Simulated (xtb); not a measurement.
# GFN0-xTB run of C5H5N (SMILES CC#CC1=NC1)

Aim: the electronic atomisation energy of C5H5N at GFN0-xTB, from 4 runs. 

Program for the calculation: xtb 6.7.1.

12 further runs of the same task are left out: 12 set aside as unsound or not needed.

## 1. The molecule

C5H5N has 11 atoms, charge 0, and is taken as a singlet. SMILES: `CC#CC1=NC1`. The coordinates come from a GFN2-xTB relaxation.

Bond lengths: C1–C2 1.438 Å, C2–C3 1.208 Å, C3–C4 1.370 Å, C4–N5 1.264 Å, C4–C6 1.462 Å, N5–C6 1.486 Å, C1–H7 1.090 Å, C1–H8 1.090 Å, C1–H9 1.090 Å, C6–H10 1.083 Å, C6–H11 1.083 Å. Some angles: C1–C2–C3 179.1°, C2–C3–C4 178.5°, C3–C4–N5 148.7°, C3–C4–C6 145.7°, N5–C4–C6 65.6°, C4–N5–C6 63.6°, C4–C6–N5 50.8°, C2–C1–H7 110.3°, C2–C1–H8 109.4°, C2–C1–H9 110.1°.

## 2. Energy and gradient at GFN0-xTB

File mol.xyz:

```xyz
11

C     -0.386410    -1.611280     1.993400
C     -0.254130    -0.626210     0.954110
C     -0.153410     0.213160     0.090990
C     -0.024590     1.141130    -0.909170
N     -0.323760     2.278500    -1.373500
C      0.593040     1.449050    -2.197650
H      0.447880    -2.311920     1.959230
H     -1.317070    -2.161890     1.855080
H     -0.409230    -1.124950     2.968550
H      1.634350     1.743600    -2.237350
H      0.193320     1.010810    -3.103680
```

Command:

```console
$ xtb mol.xyz --uhf 0 --gfn 0 --json --grad > run.log 2> xtb.err
```

Standard output:

```text
* xtb version 6.7.1
[...]
          :  # basis functions                  34          :
[...]
          :  # electrons                        30          :
[...]
 Zeroth order Hamiltonian       ...        0 min,  0.000 sec ( 13.358%)
[...]
         ::                     SUMMARY                     ::
         :::::::::::::::::::::::::::::::::::::::::::::::::::::
         :: total energy             -16.168788410255 Eh    ::
         :: gradient norm              0.032139714672 Eh/a0 ::
         :: HOMO-LUMO gap              3.163086659499 eV    ::
         ::.................................................::
         :: H0 energy                -16.425311450469 Eh    ::
         :: repulsion energy           0.328450913829 Eh    ::
         :: electrostat energy        -0.046078968383 Eh    ::
         :: -> Gsolv                   0.000000000000 Eh    ::
         ::    -> Gsasa                0.000000000000 Eh    ::
         ::    -> Gshift               0.000000000000 Eh    ::
         :: dispersion energy         -0.002595332543 Eh    ::
         :: short-range corr.         -0.023253572689 Eh    ::
         :: add. restraining           0.000000000000 Eh    ::
         :: total charge               0.000000000000 e     ::
         :::::::::::::::::::::::::::::::::::::::::::::::::::::
[...]
        15        2.0000           -0.4219078             -11.4807 (HOMO)
        16                         -0.3056665              -8.3176 (LUMO)
[...]
          | TOTAL ENERGY              -16.168788410255 Eh   |
          | GRADIENT NORM               0.032139714672 Eh/α |
          | HOMO-LUMO GAP               3.163086659499 eV   |
           -------------------------------------------------
[...]
```

Standard error:

```text
normal termination of xtb
```

It took 0.025 s on 1 thread of Intel Xeon 6975P-C (Granite Rapids), shared host.

## 3. The C atom: a single-point energy at GFN0-xTB

File coord:

```
$coord
      0.000000000000      0.000000000000      0.000000000000  c
$end
```

Run the same way, it converges to -1.87986 Eh (log not shown).

## 4. The H atom: the energy at GFN0-xTB

File input.xyz:

```xyz
1
start
H      0.00000000     0.00000000     0.00000000
```

Run the same way, it converges to -0.43814 Eh (log not shown).

## 5. The N atom: a single-point energy at GFN0-xTB

File xcontrol:

```
$chrg 0
$spin 3
$end
```

File mol.coord:

```
$coord
      0.000000000000      0.000000000000      0.000000000000  n
$end
```

Run the same way, it converges to -2.65700 Eh (log not shown).

## 6. Summary of results

Level: GFN0-xTB.

| quantity | value |
| --- | --- |
| molecule: total energy | -16.16879 Eh |
| molecule: dipole moment | 6.62 D |
| molecule: HOMO energy | -11.48 eV |
| molecule: LUMO energy | -8.32 eV |
| molecule: HOMO–LUMO gap | 3.16 eV |
| molecule: dispersion energy | -6.81 kJ/mol |
| molecule: largest force on an atom | 0.970 eV/Å |
| molecule: mean polarisability (D4 model) | 60.0 bohr³ |
| C atom: total energy | -1.87986 Eh |
| C atom: dipole moment | 0.00 D |
| C atom: HOMO energy (partly filled) | -9.80 eV |
| C atom: LUMO energy | -9.80 eV |
| C atom: mean polarisability (D4 model) | 12.3 bohr³ |
| H atom: total energy | -0.43814 Eh |
| H atom: dipole moment | 0.00 D |
| H atom: HOMO energy (partly filled) | -11.92 eV |
| H atom: mean polarisability (D4 model) | 5.0 bohr³ |
| N atom: total energy | -2.65700 Eh |
| N atom: dipole moment | 0.00 D |
| N atom: HOMO energy (partly filled) | -11.54 eV |
| N atom: mean polarisability (D4 model) | 7.5 bohr³ |
| electronic atomisation energy | 52.295 eV |

**Reading.** The method runs without spin polarisation, so open shells lack the exchange term that lowers high spin: such energies come out too high. The largest force (molecule) is 0.97 eV/Å: the shape isn't a stationary point for this species at this level. Taking the molecule apart into free atoms costs 52.29 eV (5046 kJ/mol), before zero-point energy and without spin-orbit coupling. Tight-binding and semi-empirical models aren't fitted to free atoms, so this value can be far from the true one.
